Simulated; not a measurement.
**GaH3 (triplet): trial inputs and their diagnosis at scale of all distances = 1.529**

3 inputs are run for GaH3 (triplet) as typed; the log has to tell whether the result can be used and what must change.

The runs use an electronic-structure code, Gaussian basis; the settings change from run to run.

13 further runs of the same task are left out: 10 that didn't finish, 3 set aside as unsound or not needed.

### Step 1. The system

The geometry derives from a PBE0/def2-TZVP stationary point (not a proven minimum). All distances are scaled together. No spin-orbit coupling is included. 

4 atoms, charge 0, spin multiplicity 3.

Atoms are counted from 1 here; the program's logs count them from 0.

No contacts short enough for the rule that draws bonds.

### Step 2. Input 1

File in.yaml:

```yaml
crystal:
  periodic: [false, false, false]
  atoms:
    - {symbol: Ga, position_ang: [0.000000, 0.042393, -0.069868]}
    - {symbol: H, position_ang: [0.000000, -2.259249, -0.827912]}
    - {symbol: H, position_ang: [0.619884, -0.336622, 2.830456]}
    - {symbol: H, position_ang: [-0.619884, -0.336622, 2.830456]}
basis:
  gaussian: {orbitals: "6-31G*"}
magnetization: {spin_polarized: false, initial_magnetization: 2}
correlation: {method: mrci, electrons: outside_noble_gas}
```

Started as:

```console
$ dft run in.yaml --threads 1 --pin off --events-out ev --progress --plain --max-ram 2393MiB
```

The program printed:

```text
Error: YAML parse error: error: line 11 column 23: unknown variant `mrci`, expected one of mp2, rpa, ccsd, ccsd_t, bccd, bccd_t, ccsdt, ccsdt_q, ccsdt_q_b, ccsdtq, fci, sc_nevpt2, fic_nevpt4_sd, fic_mrcisd_q, fic_mrcisd_q_relaxed
  --> <input>:11:23
   |
 9 |   gaussian: {orbitals: "6-31G*"}
10 | magnetization: {spin_polarized: false, initial_magnetization: 2}
11 | correlation: {method: mrci, electrons: outside_noble_gas}
   |                       ^ unknown variant `mrci`, expected one of mp2, rpa, ccsd, ccsd_t, bccd, bccd_t, ccsdt, ccsdt_q, ccsdt_q_b, ccsdtq, fci, sc_nevpt2, fic_nevpt4_sd, fic_mrcisd_q, fic_mrcisd_q_relaxed
```

It took 0.03 s on 1 thread of Arm Neoverse V2, shared host.

What is wrong: The run was refused. The method's name isn't one that the program knows. Fix: name one from the list in the message.

### Step 3. Input 2

File in.yaml:

```yaml
crystal:
  periodic: [false, false, false]
  atoms:
    - {symbol: Ga, position_ang: [0.000000, 0.042393, -0.069868]}
    - {symbol: H, position_ang: [0.000000, -2.259249, -0.827912]}
    - {symbol: H, position_ang: [0.619884, -0.336622, 2.830456]}
    - {symbol: H, position_ang: [-0.619884, -0.336622, 2.830456]}
basis:
  gaussian: {orbitals: def2-SVP, fitting: {mean_field: def2-universal-jkfit}}
magnetization: {spin_polarized: false, initial_magnetization: 2}
hamiltonian: {xc: pbe}
correlation: {method: fic_mrcisd_q, electrons: valence, active_space: {window: {electrons: 4, orbitals: 4}}}
```

The command is unchanged.

The program printed:

```text
Error: invalid value for `correlation.active_space`: it starts from restricted Hartree–Fock orbitals; set hamiltonian.xc: hf without magnetization.spin_polarized
```

It took 0.03 s on 1 thread of Arm Neoverse V2, shared host.

Diagnosis: The run was refused. An active space is asked on a functional's orbitals. Fix: start from Hartree-Fock.

### Step 4. Input 3

File in.yaml:

```yaml
crystal:
  periodic: [false, false, false]
  atoms:
    - {symbol: Ga, position_ang: [0.000000, 0.042393, -0.069868]}
    - {symbol: H, position_ang: [0.000000, -2.259249, -0.827912]}
    - {symbol: H, position_ang: [0.619884, -0.336622, 2.830456]}
    - {symbol: H, position_ang: [-0.619884, -0.336622, 2.830456]}
basis:
  gaussian: {orbitals: cc-pVDZ}
magnetization: {spin_polarized: false, initial_magnetization: 2}
hamiltonian: {xc: pbe}
correlation: {method: fic_mrcisd_q, electrons: all, active_space: {window: {electrons: 4, orbitals: 4}}}
accuracy: high
```

Launched as before.

The program printed:

```text
Error: invalid value for `correlation.active_space`: it starts from restricted Hartree–Fock orbitals; set hamiltonian.xc: hf without magnetization.spin_polarized
```

Run time: 0.03 s. Hardware: 1 thread of Arm Neoverse V2, shared host.

What is wrong: The run was refused. An active space is asked on a functional's orbitals. Fix: start from Hartree-Fock.

### Step 5. Summary

```
input                   level    ended                                                cause    time
    1           'mrci'/6-31G*  refused   the method's name isn't one that the program knows  0.03 s
    2  MRCISD+Q(4,4)/def2-SVP  refused  an active space is asked on a functional's orbitals  0.03 s
    3   MRCISD+Q(4,4)/cc-pVDZ  refused  an active space is asked on a functional's orbitals  0.03 s
```

3 refused.
